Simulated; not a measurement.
# TiAlO3: a trial structure relaxed, part 2 of 3

Aim: relax a trial structure of TiAlO3 and see where it ends.

DFT PBE, scalar-relativistic, plane waves, PAW. The steps go on from the part before.

**3. A loose first relaxation**

Input file input.yaml:

```yaml
crystal:
  lattice:
    - [3.7168951, 0.0, 0.0]
    - [-1.85844755, 3.21892558, 0.0]
    - [0.0, 0.0, 5.73669419]
  atoms:
    - { symbol: Ti, position: [0.0, 0.0, 0.6630404], spin: 1.0 }
    - { symbol: Al, position: [0.0, 0.0, 0.28921767] }
    - { symbol: O, position: [0.33333333, 0.66666667, 0.69754469] }
    - { symbol: O, position: [0.66666667, 0.33333333, 0.69754469] }
    - { symbol: O, position: [0.0, 0.0, 0.0170511] }
basis:
  ecutwfc: 420
kpoints:
  mp_grid: { grid: [6, 6, 4] }
hamiltonian:
  xc: pbe
scf:
  occupations: { method: gaussian, width: 0.1 }
  lower_state_search: "off"
output:
  forces: true
  stress: true
  eigenvalues: true
  populations: true
magnetization:
  spin_polarized: true
relax:
  adjacent_minimum: "off"
  f_tol: 0.04
  max_steps: 70
  cell: { stress_tol: 0.4 }
```

The run is started by

```
$ dft run input.yaml --threads 1 --pin off --max-ram 2560MiB --backend cpu --events-out ev --progress --plain --runs-dir out
```

What it wrote:

```text
Warning: RAYON_NUM_THREADS=1 ignored (pool sized by the plan → 1); use --threads N
Engine: dft, x86_64-unknown-linux-gnu
Pseudopotentials: kind: paw
Pseudopotential: Ti, paw, valence charge 12, recommended cutoff 420 eV (normal), Ti.paw
Pseudopotential: Al, paw, valence charge 3, recommended cutoff 420 eV (normal), Al.paw
Pseudopotential: O, paw, valence charge 6, recommended cutoff 420 eV (normal), O.paw
Functional definition: PBE
  parameter kappa = 0.804
  parameter beta = 0.06672455060314922
  exchange = pbe_x(kappa = kappa, mu = beta*pi^2/3)
  correlation = pbe_c(beta = beta)
Crystal: 5 atoms, lattice volume = 68.636 Å³
Basis set: ecut = 420 eV, 1363 PW (Γ), exchange–correlation on 50×50×80 points (8 copies of the dense FFT grid, shifted against one another)
Bands: 22, of which v1, the nominal top of the filled ones, is band 17 counted from 1 (16 counted from 0)
Symmetry: 12 space group operations
Space group: P6mm (ITA 183), of the structure as read, at distance tolerance 4.1e-5 Å
Magnetic group: BNS 183.185 (UNI 1415), of the structure as read, at distance tolerance 4.1e-5 Å
k-points: 21 of 144 (time reversal used)
Non-local potential: Ti, projectors of the file, l = 0: 3, l = 1: 2, l = 2: 3, l = 3: 1
Non-local potential: Al, projectors of the file, l = 0: 2, l = 1: 2, l = 2: 1
Non-local potential: O, projectors of the file, l = 0: 2, l = 1: 2, l = 2: 1
PAW form: soft (Blöchl's): semilocal exchange-correlation on the pseudo side does not see the compensation charge
PAW one-centre angular grid: Ti, 590 points (default); XC on 64 Gauss nodes
PAW one-centre angular grid: Al, 110 points (default); XC on 64 Gauss nodes
PAW one-centre angular grid: O, 110 points (default); XC on 64 Gauss nodes
Initial density: superposition of atomic densities (chi_scale 0.1, normalization cell, long waves kept (reshape's long-wave potential 0.25 eV rms))
Starting moments: Σ|m| = 1 μB on 1 of 5 sites
Initial wavefunctions: pseudopotential atomic-orbital guess
Functional: x = pbe(κ = 0.804, μ = 0.2195149727645171), c = pbe(β = 0.06672455060314922)
SCF iter   1: F=—  HF=-4738.939222 eV  |F-HF|=—  |Δ(HF+E_count)|=         —  Δρ=1.03e-1 (↑1.03e-1 ↓1.03e-1)  dr2=4.11e1  dr2_m=4.32e-2  M=0.952 μB ∫|m|=1.129 μB  β_m=0.30  ethr=3.10e-3  ⟨swp⟩=5.7  Hψ=4525  notcnv=0
preconditioner: auto → Kerker (q_TF=auto, 2.415 Å⁻¹)  [metal: Δε(μ)=0.018 eV  Ē_g=7.941 eV  σ=0.100 eV  W_gap=0.10  n_scr=22 (ndim 8)  ℏωp=22.4 eV  f_vac=0.000  D(μ)=3.70/eV (n_scr^D=34)]
spin=Collinear: Kerker preconditioning applied to the charge; magnetization (m = ρ↑ − ρ↓) channel mixes plain (no charge-response kernel on spin).
SCF iter   2: F=—  HF=-4737.627868 eV  |F-HF|=—  |Δ(HF+E_count)|=    1.31e0  Δρ=7.93e-2 (↑7.93e-2 ↓6.12e-2)  dr2=1.39e1  dr2_m=4.86e-1  M=0.252 μB ∫|m|=0.364 μB  β_m=0.30  ethr=3.10e-3  ⟨swp⟩=3.1  Hψ=2357  notcnv=0  defer=24
SCF iter   3: F=—  HF=-4736.266049 eV  |F-HF|=—  |Δ(HF+E_count)|=    1.36e0  Δρ=3.54e-2 (↑3.54e-2 ↓2.33e-2)  dr2=1.65e0  dr2_m=2.37e-1  M=0.205 μB ∫|m|=0.274 μB  β_m=0.30  ethr=3.10e-3  ⟨swp⟩=2.0  Hψ=1941  notcnv=0  defer=40
SCF iter   4: F=—  HF=-4736.107428 eV  |F-HF|=—  |Δ(HF+E_count)|=   1.59e-1  Δρ=2.18e-2 (↑1.63e-2 ↓2.18e-2)  dr2=8.69e-1  dr2_m=1.19e-1  M=0.160 μB ∫|m|=0.257 μB  β_m=0.30  ethr=3.10e-3  ⟨swp⟩=2.4  Hψ=1699  notcnv=0  defer=42
SCF iter   5: F=—  HF=-4736.015662 eV  |F-HF|=—  |Δ(HF+E_count)|=   9.18e-2  Δρ=1.71e-2 (↑1.05e-2 ↓1.71e-2)  dr2=3.96e-1  dr2_m=7.17e-2  M=0.108 μB ∫|m|=0.217 μB  β_m=0.30  ethr=2.63e-3  ⟨swp⟩=2.1  Hψ=1162  notcnv=0  defer=42
SCF iter   6: F=—  HF=-4735.972038 eV  |F-HF|=—  |Δ(HF+E_count)|=   4.36e-2  Δρ=9.32e-3 (↑9.32e-3 ↓8.95e-3)  dr2=6.35e-2  dr2_m=4.38e-2  M=0.099 μB ∫|m|=0.180 μB  β_m=0.30  ethr=1.20e-3  ⟨swp⟩=2.1  Hψ=1313  notcnv=0  defer=42
SCF iter   7: F=—  HF=-4735.979332 eV  |F-HF|=—  |Δ(HF+E_count)|=   7.29e-3  Δρ=8.15e-3 (↑8.15e-3 ↓5.83e-3)  dr2=1.98e-2  dr2_m=2.63e-2  M=0.072 μB ∫|m|=0.154 μB  β_m=0.30  ethr=1.93e-4  ⟨swp⟩=2.2  Hψ=1621  notcnv=0  defer=42
Mixer restart at iter 7: flushing history
spin-set hold released at iteration 7 (site moments contracting): the magnetisation degrees of freedom join the quasi-Newton model from the next iteration; the mixer history was flushed
SCF iter   8: F=—  HF=-4735.981721 eV  |F-HF|=—  |Δ(HF+E_count)|=   2.39e-3  Δρ=5.27e-3 (↑4.87e-3 ↓5.27e-3)  dr2=7.37e-3  dr2_m=1.50e-2  M=0.058 μB ∫|m|=0.133 μB  β_m=0.52  ethr=6.00e-5  ⟨swp⟩=2.0  Hψ=1352  notcnv=0  defer=42
SCF iter   9: F=—  HF=-4735.986904 eV  |F-HF|=—  |Δ(HF+E_count)|=   5.18e-3  Δρ=3.59e-3 (↑3.59e-3 ↓2.37e-3)  dr2=8.60e-3  dr2_m=4.29e-3  M=0.047 μB ∫|m|=0.101 μB  β_m=0.70  ethr=2.23e-5  ⟨swp⟩=1.8  Hψ=1196  notcnv=0  defer=42
SCF iter  10: F=—  HF=-4735.988995 eV  |F-HF|=—  |Δ(HF+E_count)|=   2.09e-3  Δρ=1.10e-3 (↑8.26e-4 ↓1.10e-3)  dr2=2.14e-3  dr2_m=1.67e-4  M=0.026 μB ∫|m|=0.052 μB  β_m=0.66  ethr=2.23e-5  ⟨swp⟩=2.0  Hψ=1234  notcnv=0  defer=42
SCF iter  11: F=—  HF=-4735.988991 eV  |F-HF|=—  |Δ(HF+E_count)|=   3.66e-6  Δρ=5.62e-4 (↑5.62e-4 ↓4.32e-4)  dr2=9.79e-4  dr2_m=8.49e-5  M=0.023 μB ∫|m|=0.042 μB  β_m=0.81  ethr=6.49e-6  ⟨swp⟩=2.0  Hψ=1316  notcnv=0  defer=42
SCF iter  12: F=—  HF=-4735.989179 eV  |F-HF|=—  |Δ(HF+E_count)|=   1.88e-4  Δρ=2.75e-4 (↑2.75e-4 ↓2.58e-4)  dr2=2.67e-4  dr2_m=1.99e-5  M=0.018 μB ∫|m|=0.024 μB  β_m=0.80  ethr=2.97e-6  ⟨swp⟩=2.0  Hψ=1145  notcnv=0  defer=42
SCF iter  13: F=—  HF=-4735.989219 eV  |F-HF|=—  |Δ(HF+E_count)|=   3.97e-5  Δρ=1.36e-4 (↑1.36e-4 ↓7.87e-5)  dr2=2.73e-5  dr2_m=5.33e-6  M=0.012 μB ∫|m|=0.013 μB  β_m=0.89  ethr=8.09e-7  ⟨swp⟩=2.1  Hψ=1362  notcnv=0  defer=42
SCF iter  14: F=—  HF=-4735.989757 eV  |F-HF|=—  |Δ(HF+E_count)|=   5.38e-4  Δρ=6.71e-5 (↑6.71e-5 ↓6.38e-5)  dr2=1.56e-6  dr2_m=2.51e-6  M=0.008 μB ∫|m|=0.009 μB  β_m=0.95  ethr=8.29e-8  ⟨swp⟩=2.1  Hψ=1458  notcnv=0  defer=42
SCF iter  15: F=—  HF=-4735.989761 eV  |F-HF|=—  |Δ(HF+E_count)|=   4.31e-6  Δρ=3.38e-5 (↑3.38e-5 ↓3.24e-5)  dr2=2.83e-7  dr2_m=6.12e-7  M=0.005 μB ∫|m|=0.005 μB  β_m=0.97  ethr=4.74e-9  ⟨swp⟩=2.1  Hψ=1557  notcnv=0  defer=42
SCF iter  16: F=—  HF=-4735.989762 eV  |F-HF|=—  |Δ(HF+E_count)|=   1.26e-6  Δρ=1.57e-5 (↑1.57e-5 ↓1.56e-5)  dr2=8.97e-8  dr2_m=1.32e-7  M=0.002 μB ∫|m|=0.003 μB  β_m=0.99  ethr=3.03e-10  ⟨swp⟩=10.6  Hψ=4397  notcnv=0
iter 17 did not close the SCF: its close was put off for a magnetic moment that had not settled (scf_convergence_deferred on its scf_iter line)
SCF iter  17: F=-4735.989763 eV  HF=-4735.989763 eV  |F-HF|=3.33e-8  |Δ(HF+E_count)|=   4.83e-7  Δρ=6.80e-6 (↑6.80e-6 ↓6.56e-6)  dr2=6.89e-8  dr2_m=1.89e-8  M=0.001 μB ∫|m|=0.001 μB  β_m=0.99  ethr=2.72e-10  ⟨swp⟩=5.3  Hψ=3743  notcnv=0
SCF iter  18: F=—  HF=-4735.989763 eV  |F-HF|=—  |Δ(HF+E_count)|=   6.55e-8  Δρ=8.20e-6 (↑4.73e-6 ↓8.20e-6)  dr2=1.02e-7  dr2_m=8.00e-9  M=0.000 μB ∫|m|=0.001 μB  β_m=0.97  ethr=2.09e-10  ⟨swp⟩=2.0  Hψ=1466  notcnv=0
iter 19 did not close the SCF: its close was put off for a magnetic moment that had not settled (scf_convergence_deferred on its scf_iter line)
SCF iter  19: F=-4735.989763 eV  HF=-4735.989763 eV  |F-HF|=1.43e-8  |Δ(HF+E_count)|=   8.13e-9  Δρ=4.01e-6 (↑4.01e-6 ↓2.29e-6)  dr2=2.04e-8  dr2_m=3.19e-9  M=0.000 μB ∫|m|=0.000 μB  β_m=0.98  ethr=2.09e-10  ⟨swp⟩=2.0  Hψ=2907  notcnv=0
iter 20 did not close the SCF: its close was put off for a magnetic moment that had not settled (scf_convergence_deferred on its scf_iter line)
SCF iter  20: F=-4735.989763 eV  HF=-4735.989763 eV  |F-HF|=4.61e-9  |Δ(HF+E_count)|=   6.53e-9  Δρ=1.90e-6 (↑1.90e-6 ↓1.41e-6)  dr2=6.31e-9  dr2_m=7.71e-10  M=0.000 μB ∫|m|=0.000 μB  β_m=0.97  ethr=6.18e-11  ⟨swp⟩=1.7  Hψ=2520  notcnv=0
iter 21 did not close the SCF: its close was put off for a magnetic moment that had not settled (scf_convergence_deferred on its scf_iter line)
SCF iter  21: F=-4735.989763 eV  HF=-4735.989763 eV  |F-HF|=3.12e-10  |Δ(HF+E_count)|=   1.96e-9  Δρ=6.02e-7 (↑6.02e-7 ↓2.70e-7)  dr2=4.58e-10  dr2_m=5.82e-11  M=0.000 μB ∫|m|=0.000 μB  β_m=0.87  ethr=1.91e-11  ⟨swp⟩=1.1  Hψ=2523  notcnv=0
SCF iter  22: F=-4735.989763 eV  HF=-4735.989763 eV  |F-HF|=3.00e-11  |Δ(HF+E_count)|=  1.09e-10  Δρ=1.47e-7 (↑1.15e-7 ↓1.47e-7)  dr2=5.35e-11  dr2_m=2.34e-12  M=0.000 μB ∫|m|=0.000 μB  ethr=1.39e-12  ⟨swp⟩=1.0  Hψ=2529  notcnv=0
WARN: the starting moments were not kept: the SCF closed with an absolute magnetisation of 8.8e-6 μB, where they sum to 1 μB in size (1 site). That is at most 0.1 of that sum. Measured as dr2_m measures the in/out step, that magnetisation stands 2.1e-11 eV from none, at or under the dr2_threshold of 1.0e-7 eV: it is no larger than a step whose dr2_m would equal this threshold. The system may hold no moment; this SCF shows only that its start led to no more than that. To try another start: raise the starting moments (crystal.atoms[].spin, magnetization.per_species, magnetization.initial_magnetization, or on a non-collinear deck that types none of these the spinor_matrix: blocks that start its atoms; where the total moment is fixed, keep their sum and leave initial_magnetization as it is; typed ones take the place of any that the run laid by itself, positive ones on a crystal's lanthanoids without a Hubbard term where scf.initial_density.shell_occupations: [] is typed) or, if the notice of its spin-set hold's release reads "site moments contracting" or "site moments show no strong build", lengthen the hold (scf.mixing.spin_hold: { on: { confirm: 4 } }). Each may lead to a state that holds a moment. A second SCF, from the converged charge density, with the starting moments and any scf.initial_density.shell_occupations laid on it anew, would have followed, and was not run: the deck does not ask for one (magnetization.retry_lost_moments is false, the default). To let it run, set magnetization.retry_lost_moments: true and run the deck again, where that key's refused combinations let it; where memory then withholds it, that run's warning says so.
SCF 1 converged in 22 iterations: F = -4735.989763 eV  dr2 = 5.35e-11
relax step   1: F+E_penalty+E_count = -4735.98976304 eV  Δ(F+E_penalty+E_count) = +0.000e0 eV  max|allowed force component| = 1.159e1 eV/Å  Δτ_max = 0.0000 Å  P = +12.445 GPa  Ω = 68.636 Å³  (22 SCF iters, dr2 threshold 1.00e-7 eV, accepted)
[... from here on, the SCF cycles and remarks between the steps are left out, and one step in 2 is shown ...]
relax step   2: F+E_penalty+E_count = -4738.36681532 eV  Δ(F+E_penalty+E_count) = -2.377e0 eV  max|allowed force component| = 4.282e0 eV/Å  Δτ_max = 0.1947 Å  P = +3.309 GPa  Ω = 71.280 Å³  energy of the carried Pulay correction = -8.448e-3 eV  (16 SCF iters, dr2 threshold 5.00e-7 eV, accepted)
relax step   4: F+E_penalty+E_count = -4739.11127881 eV  Δ(F+E_penalty+E_count) = -1.334e-1 eV  max|allowed force component| = 2.758e0 eV/Å  Δτ_max = 0.1489 Å  P = +8.475 GPa  Ω = 68.161 Å³  energy of the carried Pulay correction = +1.554e-3 eV  (14 SCF iters, dr2 threshold 5.00e-7 eV, accepted)
relax step   6: F+E_penalty+E_count = -4739.30309342 eV  Δ(F+E_penalty+E_count) = -2.440e-2 eV  max|allowed force component| = 2.283e-1 eV/Å  Δτ_max = 0.0391 Å  P = -0.097 GPa  Ω = 71.726 Å³  energy of the carried Pulay correction = -9.842e-3 eV  (11 SCF iters, dr2 threshold 5.00e-7 eV, accepted)
relax step   8: F+E_penalty+E_count = -4739.31076220 eV  Δ(F+E_penalty+E_count) = -7.709e-5 eV  max|allowed force component| = 3.570e-2 eV/Å  Δτ_max = 0.0051 Å  P = -0.015 GPa  Ω = 72.311 Å³  energy of the carried Pulay correction = -1.166e-2 eV  (9 SCF iters, dr2 threshold 5.00e-7 eV, accepted)
relax step  10: F+E_penalty+E_count = -4739.45168868 eV  Δ(F+E_penalty+E_count) = -4.046e-2 eV  max|allowed force component| = 9.050e-2 eV/Å  Δτ_max = 0.0868 Å  P = +0.973 GPa  Ω = 74.708 Å³  energy of the carried Pulay correction = -8.773e-3 eV  (14 SCF iters, dr2 threshold 5.00e-7 eV, accepted)
relax step  12: F+E_penalty+E_count = -4739.45081018 eV  Δ(F+E_penalty+E_count) = +6.708e-4 eV  max|allowed force component| = 7.333e-2 eV/Å  Δτ_max = 0.0203 Å  P = +0.056 GPa  Ω = 76.759 Å³  energy of the carried Pulay correction = -1.810e-2 eV  (10 SCF iters, dr2 threshold 3.72e-7 eV, accepted)
relax step  14: F+E_penalty+E_count = -4739.48109205 eV  Δ(F+E_penalty+E_count) = -3.003e-2 eV  max|allowed force component| = 1.052e-2 eV/Å  Δτ_max = 0.0000 Å  P = +0.278 GPa  Ω = 76.728 Å³  stress off target by 9.90e-1 GPa  SCF on the basis re-selected at this cell (its energy is not comparable with the rows above)  (7 SCF iters)
relax step  16: F+E_penalty+E_count = -4739.48119972 eV  Δ(F+E_penalty+E_count) = +2.026e-3 eV  max|allowed force component| = 3.404e-2 eV/Å  Δτ_max = 0.0318 Å  P = +0.055 GPa  Ω = 78.852 Å³  energy of the carried Pulay correction = -7.192e-3 eV  (12 SCF iters, dr2 threshold 2.53e-7 eV, accepted)
relax step  18: F+E_penalty+E_count = -4739.48918177 eV  Δ(F+E_penalty+E_count) = +1.218e-3 eV  max|allowed force component| = 1.519e-2 eV/Å  Δτ_max = 0.0202 Å  P = +0.072 GPa  Ω = 79.571 Å³  energy of the carried Pulay correction = -2.176e-3 eV  (11 SCF iters, dr2 threshold 4.14e-7 eV, accepted)
relax step  19: F+E_penalty+E_count = -4739.49147252 eV  Δ(F+E_penalty+E_count) = -2.291e-3 eV  max|allowed force component| = 1.554e-2 eV/Å  Δτ_max = 0.0000 Å  P = +0.086 GPa  Ω = 79.571 Å³  stress off target by 2.25e-1 GPa  SCF on the basis re-selected at this cell (its energy is not comparable with the rows above)  (5 SCF iters)
[... 1 line left out ...]
SCF converged after 5 iterations
Magnetization: 0.0000 μB (16.5000 up, 16.5000 down)
Absolute magnetization: 0.0000 μB (∫|ρ↑−ρ↓|, with the PAW one-centre terms)
Spin contamination: 0.0000 ħ² per cell (⟨S²⟩ above its minimum at these occupations)
Per-site moments (μB) at R_I (Å): [(-1.5795319741255246e-6, 0.7485783078520996), (-2.7949138868787224e-8, 0.7009839721486816), (1.69081267389524e-5, 0.8415729291857676), (1.6908126739009158e-5, 0.8415729291857676), (-6.080850552612075e-8, 0.7009839721486816)]
Free energy (F): -4739.491473 eV
Harris-Foulkes:  -4739.491473 eV  (|F-HF|=7.80e-10)
Internal energy: -4739.480640 eV  (E = F + TS)
E sigma→0 (E₀):  -4739.486056 eV
Entropy (-TS):   -0.010833 eV (-2.167 meV/atom)
Fermi energy:    4.358481 eV
--- Per-component energies (eV) ---
  E_band       = -328.930017
  E_kinetic    = 813.686670
  E_local      = -4400.649793  (includes V_loc(G=0)·N_el)
  E_nonlocal   = 159.346064
  E_hartree    = 1902.455723
  E_xc         = -355.838406
  E_vxc        = -429.604671  (∫ρ·V_xc dr)
  E_paw        = -1985.576451  (= ΣΔE_a)
  E_vpaw       = -276.627539  (= ΣTr[D̂ρ^β])
  E_aug_tail   = 0.007270  (compensation charges beyond the density's cutoff)
  E_ewald      = -872.911717
  E_smearing   = -0.010833  (= −TS)
  E_closure    = -0.000000  (closes the sum)
  Σ components = -4739.491473   (vs F -4739.491473, Δ=0.00e0)
--- Forces (eV/Å), atoms counted from 1 ---
  atom   1  Ti    -0.00000000    -0.00000000    -0.00721478
  atom   2  Al     0.00000000    -0.00000000     0.01555529
  atom   3  O     -0.00000000     0.00000000     0.00070308
  atom   4  O      0.00000000    -0.00000000     0.00070308
  atom   5  O     -0.00000000     0.00000000    -0.00968224
  max |Σ_I F_I| component: 6.44e-5 eV/Å
--- Stress (GPa, compression-positive) ---
        0.016638       0.000000      -0.000000
        0.000000       0.016638      -0.000000
       -0.000000      -0.000000       0.224878
  P = ⅓ Tr σ = 0.0861 GPa (0.861 kbar)
--- Band table (eV; the first three rows and the last of 42) ---
  k-point 0 ↑: bands = ["-52.4273", "-28.9415", "-28.5095", "-28.5095", "-14.9530", "-13.4073", "-10.2791", "-1.5700", "-1.4688", "-1.4688", "0.0029", "1.4544", "1.9284", "1.9284", "3.8769", "3.8769", "4.3300", "7.8241", "7.8241", "8.2422", "9.0853", "9.4568"]
  k-point 1 ↑: bands = ["-52.4273", "-28.9415", "-28.5095", "-28.5095", "-14.9526", "-13.4074", "-10.2791", "-1.6227", "-1.4687", "-1.4687", "0.0686", "1.5049", "1.9276", "1.9276", "3.8786", "3.8786", "4.3303", "7.7165", "7.8272", "7.8272", "9.2407", "9.4563"]
  k-point 2 ↑: bands = ["-52.4273", "-28.9415", "-28.5095", "-28.5095", "-14.9523", "-13.4076", "-10.2791", "-1.6714", "-1.4688", "-1.4688", "0.1277", "1.5605", "1.9267", "1.9267", "3.8806", "3.8806", "4.3298", "7.3422", "7.8302", "7.8302", "9.3026", "9.4558"]
  k-point 20 ↓: bands = ["-52.4157", "-28.9233", "-28.6250", "-28.6250", "-13.2619", "-12.8132", "-12.8132", "-1.7647", "-0.8232", "0.6221", "0.6221", "1.8873", "1.8873", "2.8167", "2.8167", "4.7609", "5.7995", "5.7995", "6.0387", "7.4812", "7.4812", "7.6482"]
--- Relaxed structure (15 steps of the walk, 15 accepted, 4 SCFs on fresh bases) ---
  F+E_penalty+E_count = -4739.49147252 eV   max|allowed force component| = 1.554e-2 eV/Å   (the final SCF, on the basis selected at the relaxed cell)
  cell:  # Å, volume = 79.5711 Å³
    - [3.533689870604399, 6.779955467790267e-18, 1.2588354751052645e-32]
    - [-1.7668449353021995, 3.0602651970391554, -6.79889195914957e-33]
    - [1.2233071814644512e-32, -2.6984717238186425e-33, 7.358135826030696]
  atoms:
    - { symbol: Ti, position: [9.007303791196124e-34, 4.577106151989917e-34, 0.7521117426432022] }
    - { symbol: Al, position: [-2.756964671771279e-33, 1.2255475949445772e-33, 0.22969063746704582] }
    - { symbol: O, position: [0.3333333333333333, 0.6666666666666666, 0.6919273323361745] }
    - { symbol: O, position: [0.6666666666666666, 0.3333333333333333, 0.6919273323361745] }
    - { symbol: O, position: [1.6031018460173004e-34, 2.103075571796675e-33, -0.0012584947825977713] }
--- Löwdin populations: 5 sites ---
  site symbol       q [e]    m [muB]
     0     Ti     10.6632    -0.0000
     1     Al      2.5049    -0.0000
     2      O      6.5046     0.0000
     3      O      6.5046     0.0000
     4      O      6.6728    -0.0000
  spilling = 0.004538 (of n_electrons = 33.000000)
```

Wall time 2.3 min (1 thread of Intel Xeon Platinum 8488C (Sapphire Rapids), shared host); peak memory 0.47 GiB.

Step by step:

```
step  E - E(step 1) (eV/cell)  largest force component (eV/Å)  pressure (GPa)  volume (Å³)
   1                   0.0000                         11.5902           12.45        68.64
   2                  -2.3771                          4.2820            3.31        71.28
   3                  -2.9881                          2.4338           -4.48        74.39
   4                  -3.1215                          2.7578            8.47        68.16
   5                  -3.2889                          0.5960            0.11        71.01
   6                  -3.3133                          0.2283           -0.10        71.73
   7                  -3.3209                          0.0549            0.46        72.13
   8                  -3.3210                          0.0357           -0.01        72.31
   9                  -3.4215                          0.0924            1.63        72.31
  10                  -3.4619                          0.0905            0.97        74.71
  11                  -3.4617                          0.0771           -0.36        76.43
  12                  -3.4610                          0.0733            0.06        76.76
  13                  -3.4613                          0.0108            0.01        76.73
  14                  -3.4913                          0.0105            0.28        76.73
  15                  -3.4935                          0.0636            0.16        77.75
  16                  -3.4914                          0.0340            0.05        78.85
  17                  -3.5006                          0.0352            0.12        78.85
  18                  -3.4994                          0.0152            0.07        79.57
  19                  -3.5017                          0.0155            0.09        79.57
```

Step 1 is the start. Steps 9, 14, 17, 19 each repeat the geometry before them on a plane-wave basis chosen anew, so the energy can jump there without any move. The walk judges its steps with a correction for the finite basis (Pulay term) that this column leaves out, so accepted steps can climb here and lower ones be refused.

|  | before | after | change |
| --- | --- | --- | --- |
| a (Å) | 3.717 | 3.534 | -4.9 % |
| b (Å) | 3.717 | 3.534 | -4.9 % |
| c (Å) | 5.737 | 7.358 | +28.3 % |
| volume (Å³/atom) | 13.73 | 15.91 | +15.9 % |
| shortest distance (Å) | 1.561 | 1.699 | +8.8 % |
| space group (0.01 Å) | P6mm | P6mm | same |

The end holds layers, chains or molecules that no bond joins, and this functional has no dispersion term, so the space between them comes out too large.

Forces and stress were held to the start's 12 operations: a distortion of lower symmetry was not tested.

Per atom:

| atom | Löwdin electrons |
| --- | --- |
| Ti1 | 10.66 |
| Al2 | 2.50 |
| O3 | 6.50 |
| O4 | 6.50 |
| O5 | 6.67 |

(Continued in part 3 of 3.)
